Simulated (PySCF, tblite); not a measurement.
# C5H5PSe: geometry, infrared bands and NMR shifts

What infrared bands and NMR shifts should C5H5PSe (`C#CP(C)(=[Se])C#C`) show?

Computed with tblite 0.8.0 and PySCF 2.14.0, with density-fitted response routines of our own, on a single molecule in the gas phase. Atoms are numbered from 0 throughout.

**1. The molecule as given**

12 atoms, charge 0, multiplicity 1; geometry from: force field or distance geometry start.

Bonds of the start (Å): C0–C1 1.21, C1–P2 1.77, P2–C3 1.80, P2–Se4 1.93, P2–C5 1.78, C5–C6 1.21, C0–H7 1.06, C3–H8 1.13, C3–H9 1.08, C3–H10 1.12, C6–H11 1.06.

**2. Geometry optimisation with GFN2-xTB**

What the job is given:

```
{"job": {"kind": "relax", "xc": "GFN2-xTB", "basis": "xTB"}, "charge": 0, "multiplicity": 1}
C      2.564200     1.179600     0.112500
C      1.493700     0.632100     0.268700
P     -0.044100    -0.204900     0.502500
C     -0.228100    -1.650800    -0.547200
Se    -0.035500    -0.833500     2.326100
C     -1.331700     0.972200     0.131700
C     -2.203100     1.771600    -0.130300
H      3.489000     1.676500    -0.043300
H      0.776900    -2.105500    -0.807900
H     -0.721500    -1.416700    -1.480200
H     -0.769500    -2.474900    -0.012600
H     -2.989100     2.453700    -0.346100
```

On the command line:

```bash
$ OMP_NUM_THREADS=1 python probes_run.py task.json out
```

This one command runs all jobs of the session in turn.

Log:

```text
step      E/eV     max force
  0    -511.23293    6.321
  1    -511.64787    2.216
  2    -511.63708    4.239
  3    -511.79452    1.093
  4    -511.86328    1.066
  5    -511.90679    1.601
  6    -511.90400    1.830
  7    -511.93167    0.330
  8    -511.93971    0.294
  9    -511.95433    0.513
 10    -511.96090    0.318
 11    -511.96571    0.214
 12    -511.96898    0.203
 13    -511.97285    0.274
 14    -511.97573    0.174
 15    -511.97773    0.161
 16    -511.97971    0.159
 17    -511.98236    0.214
 18    -511.98504    0.206
 19    -511.98676    0.122
 20    -511.98743    0.075
 21    -511.98780    0.086
 22    -511.98835    0.086
 23    -511.98911    0.115
 24    -511.98985    0.095
 25    -511.99033    0.073
 26    -511.99067    0.071
 27    -511.99108    0.075
 28    -511.99171    0.110
 29    -511.99256    0.110
 30    -511.99351    0.104
 31    -511.99450    0.099
 32    -511.99582    0.115
 33    -511.99813    0.208
 34    -512.00143    0.259
 35    -512.00388    0.187
 36    -512.00473    0.112
 37    -512.00542    0.077
 38    -512.00581    0.066
 39    -512.00677    0.053
 40    -512.00743    0.075
 41    -512.00799    0.064
 42    -512.00837    0.048
 43    -512.00888    0.052
 44    -512.00967    0.076
 45    -512.01071    0.084
 46    -512.01152    0.118
 47    -512.01136    0.108
 48    -512.01257    0.123
 49    -512.01305    0.095
 50    -512.01470    0.125
 51    -512.01529    0.154
 52    -512.01616    0.112
 53    -512.01748    0.062
 54    -512.01793    0.067
 55    -512.01853    0.052
 56    -512.01871    0.045
 57    -512.01887    0.031
 58    -512.01904    0.040
 59    -512.01928    0.047
 60    -512.01953    0.049
 61    -512.01972    0.037
 62    -512.01984    0.033
 63    -512.01998    0.036
 64    -512.02022    0.048
 65    -512.02057    0.063
 66    -512.02095    0.049
 67    -512.02119    0.053
 68    -512.02132    0.040
 69    -512.02143    0.029
 70    -512.02152    0.026
 71    -512.02158    0.021
 72    -512.02161    0.016
 73    -512.02162    0.009
```

Step by step: (not every step is listed) (the energy doesn't fall at every step)

| step | energy from step 0 (eV) | largest force (eV/Å) |
| --- | --- | --- |
| 0 | 0.0000 | 6.3213 |
| 1 | -0.4149 | 2.2159 |
| 2 | -0.4042 | 4.2385 |
| 3 | -0.5616 | 1.0934 |
| 4 | -0.6303 | 1.0662 |
| 5 | -0.6739 | 1.6006 |
| 6 | -0.6711 | 1.8297 |
| 7 | -0.6987 | 0.3302 |
| 8 | -0.7068 | 0.2936 |
| 14 | -0.7428 | 0.1735 |
| 20 | -0.7545 | 0.0750 |
| 26 | -0.7577 | 0.0713 |
| 32 | -0.7629 | 0.1152 |
| 38 | -0.7729 | 0.0662 |
| 44 | -0.7767 | 0.0762 |
| 50 | -0.7818 | 0.1254 |
| 56 | -0.7858 | 0.0455 |
| 62 | -0.7869 | 0.0326 |
| 68 | -0.7884 | 0.0401 |
| 69 | -0.7885 | 0.0291 |
| 70 | -0.7886 | 0.0265 |
| 71 | -0.7886 | 0.0213 |
| 72 | -0.7887 | 0.0157 |
| 73 | -0.7887 | 0.0092 |

Distances of close pairs at the start and the end, largest changes first:

| bond | before (Å) | after (Å) | change (Å) |
| --- | --- | --- | --- |
| P2–Se4 | 1.929 | 2.089 | +0.160 |
| C3–H8 | 1.133 | 1.090 | -0.043 |
| P2–C3 | 1.796 | 1.833 | +0.037 |
| C3–H10 | 1.122 | 1.090 | -0.032 |
| P2–C5 | 1.784 | 1.766 | -0.017 |
| C6–H11 | 1.063 | 1.052 | -0.011 |
| C0–C1 | 1.212 | 1.202 | -0.010 |
| C0–H7 | 1.061 | 1.052 | -0.010 |

The next job starts from the end point, and lists it.

**3. Harmonic vibrations with GFN2-xTB**

What the job is given:

```
{"job": {"kind": "ir", "xc": "GFN2-xTB", "basis": "xTB"}, "charge": 0, "multiplicity": 1}
C      2.487810     1.174637    -0.026105
C      1.437870     0.608303     0.125153
P     -0.030069    -0.243269     0.614366
C     -0.161267    -1.622862    -0.586105
Se    -0.097517    -0.778679     2.632816
C     -1.292473     0.885999     0.114049
C     -2.196171     1.665815    -0.033051
H      3.394789     1.671589    -0.217801
H      0.658244    -2.318311    -0.403335
H     -0.118261    -1.252751    -1.608894
H     -1.106534    -2.137148    -0.412239
H     -2.975223     2.345990    -0.224881
```

Log:

```text
mode    cm-1     km/mol
  1      75.7      0.55
  2      85.9      2.07
  3      96.8      0.65
  4     136.4      0.29
  5     149.1      0.00
  6     169.7      0.44
  7     263.8      4.21
  8     290.4      0.04
  9     323.2     22.73
 10     354.6     15.70
 11     440.6     15.90
 12     644.4      7.23
 13     650.2      0.00
 14     664.5     61.47
 15     664.7      7.23
 16     680.9    107.25
 17     687.6     39.31
 18     748.2    116.18
 19     851.9     75.54
 20     855.1    164.63
 21    1301.4      8.58
 22    1408.2      4.46
 23    1419.5      2.40
 24    2186.5     26.28
 25    2192.3     11.35
 26    2992.8      3.17
 27    2997.0      2.28
 28    3009.0      8.90
 29    3362.7     11.20
 30    3363.1      9.56
```

The strongest bands and the atoms that carry them (share of the mass-weighted mode):

```
cm⁻¹  km/mol                                atoms
 323    22.7           C5 37 %, C1 35 %, Se4 17 %
 664    61.5                    H11 51 %, H7 21 %
 681   107.2           H7 30 %, H11 30 %, P2 15 %
 688    39.3            P2 37 %, C0 12 %, C6 12 %
 748   116.2                     P2 43 %, C3 37 %
 852    75.5  H8 33 %, H10 31 %, C3 17 %, P2 11 %
 855   164.6  H9 44 %, C3 17 %, H10 14 %, H8 13 %
2186    26.3   C5 34 %, C6 22 %, C1 21 %, C0 14 %
```

**4. NMR shieldings: PBE0/pcSseg-1**

The job, as its differences from that of step 3:

```diff
@@ -1,2 +1,2 @@
-{"job": {"kind": "ir", "xc": "GFN2-xTB", "basis": "xTB"}, "charge": 0, "multiplicity": 1}
+{"job": {"kind": "nmr", "xc": "PBE0", "basis": "pcSseg-1"}, "charge": 0, "multiplicity": 1}
 C      2.487810     1.174637    -0.026105
```

Level: GIAO PBE0/pcSseg-1 NMR shielding, non-relativistic, gas phase.

Log:

```text
coarse grid: 52008 points
cycle   1  E = -2935.2965019217  dE =  5.151e-02  |g| = 7.972e-01  |ddm| = 3.801e+00
cycle   2  E = -2935.2798330427  dE =  1.667e-02  |g| = 6.218e-01  |ddm| = 1.894e+00
cycle   3  E = -2935.3477163882  dE = -6.788e-02  |g| = 3.252e-01  |ddm| = 1.427e+00
cycle   4  E = -2935.3725105180  dE = -2.479e-02  |g| = 1.266e-01  |ddm| = 5.264e-01
cycle   5  E = -2935.3761288658  dE = -3.618e-03  |g| = 3.694e-02  |ddm| = 1.074e-01
cycle   6  E = -2935.3764134971  dE = -2.846e-04  |g| = 6.754e-03  |ddm| = 4.294e-02
cycle   7  E = -2935.3764266836  dE = -1.319e-05  |g| = 1.581e-03  |ddm| = 1.630e-02
cycle   8  E = -2935.3764275204  dE = -8.368e-07  |g| = 2.539e-04  |ddm| = 3.475e-03
final grid: 107904 points
cycle   9  E = -2935.3764170235  dE = -4.506e-08  |g| = 3.145e-04  |ddm| = 2.735e-03
cycle  10  E = -2935.3764169685  dE =  5.493e-08  |g| = 5.585e-04  |ddm| = 9.561e-04
cycle  11  E = -2935.3764170474  dE = -7.884e-08  |g| = 1.343e-04  |ddm| = 5.103e-04
cycle  12  E = -2935.3764170520  dE = -4.671e-09  |g| = 3.037e-05  |ddm| = 2.077e-04
cycle  13  E = -2935.3764170523  dE = -2.156e-10  |g| = 5.172e-06  |ddm| = 5.732e-05
converged SCF energy = -2935.3764170523

GIAO shielding tensors (ppm)
atom      isotropic    diamagn.    paramagn.     s11        s22        s33       span
  0 C       84.597     258.697    -174.099     15.159     26.363    212.270    197.111
  1 C      102.779     270.230    -167.451     -4.054     12.378    300.014    304.069
  2 P      336.014     958.467    -622.453    236.487    263.396    508.158    271.671
  3 C      153.536     251.135     -97.599    135.122    138.009    187.478     52.356
  4 Se    1895.550    2996.207   -1100.657   1752.735   1827.975   2105.938    353.203
  5 C      102.774     270.198    -167.424     -4.401     12.592    300.131    304.532
  6 C       84.207     258.663    -174.455     14.672     26.287    211.663    196.992
  7 H       28.876      33.173      -4.297     24.457     24.626     37.543     13.086
  8 H       29.741      27.612       2.129     26.550     27.734     34.939      8.389
  9 H       29.487      28.675       0.812     25.311     27.046     36.105     10.794
 10 H       29.761      27.605       2.156     26.553     27.759     34.970      8.417
 11 H       28.858      33.149      -4.292     24.448     24.621     37.504     13.056
```

It took 34 s on 1 thread of Arm Neoverse V1, shared host; peak memory 0.75 GiB.

Shifts follow as δ = σ(reference) − σ, with reference shieldings (ppm) from runs at the same level and on the same kind of geometry: ¹H TMS 31.72, ¹³C TMS 186.9, ³¹P H3PO4 318.4, ⁷⁷Se Me2Se 1758. The references are single molecules in the gas phase, so shifts against H2O, NH3, PH3, H3PO4 or CFCl3 are not on the usual liquid scales and can be off by tens of ppm. Atoms listed in one row are averaged.

| atoms | environment | σ (ppm) | δ (ppm) |
| --- | --- | --- | --- |
| C0, C6 | terminal alkyne carbon | 84.4 | 102.5 |
| C1, C5 | alkyne carbon | 102.8 | 84.1 |
| C3 | methyl carbon bonded to P | 153.5 | 33.4 |
| H7, H11 | hydrogen on a terminal alkyne carbon | 28.87 | 2.85 |
| H8, H9, H10 | hydrogen on a methyl carbon bonded to P | 29.66 | 2.05 |
| P2 | phosphorus bonded to 3 C, Se | 336.0 | -17.6 |
| Se4 | selenium bonded to P | 1896 | -137 |

The run also stored atomic charges by several schemes (e):

```csv
atoms,Mulliken,IAO,Hirshfeld,ESP fit
"C0, C6",-0.30,-0.15,-0.05,-0.38
"C1, C5",-0.01,-0.31,-0.11,0.13
P2,0.69,1.10,0.35,-0.07
C3,-0.38,-0.64,-0.15,-0.55
Se4,-0.33,-0.49,-0.28,-0.20
```

Mayer bond orders: C0–C1 2.61, C1–P2 0.82, P2–C3 1.06, P2–Se4 1.66, P2–C5 0.82, C5–C6 2.61.

**5. Results**

| quantity | value |
| --- | --- |
| strongest single infrared mode (GFN2-xTB) | 855 cm⁻¹, 165 km/mol |
| zero-point energy (GFN2-xTB) | 47.3 kcal/mol |
| ¹³C shifts against TMS (PBE0/pcSseg-1, means over atoms taken as alike) | 102.5, 84.1, 33.4 ppm |
| ¹H shifts against TMS (PBE0/pcSseg-1, means over atoms taken as alike) | 2.85, 2.05 ppm |
| ³¹P shifts against H3PO4 (PBE0/pcSseg-1) | -17.6 ppm |
| ⁷⁷Se shifts against Me2Se (PBE0/pcSseg-1) | -137 ppm |

What this shows: Over 73 steps the energy fell by 0.789 eV; of the close pairs, P2–Se4 changed most, 1.929 to 2.089 Å. No mode is imaginary among the 30: a minimum at this level. GFN2-xTB is a fitted tight-binding method: band positions and strengths are rough. Its intensities can rank the bands wrongly. At PBE0/pcSseg-1: Shielding is most anisotropic at Se4 (span 353 ppm, paramagnetic term -1101 ppm). Spin-orbit coupling is left out, which matters for shieldings and couplings at and beside the heavy atoms.
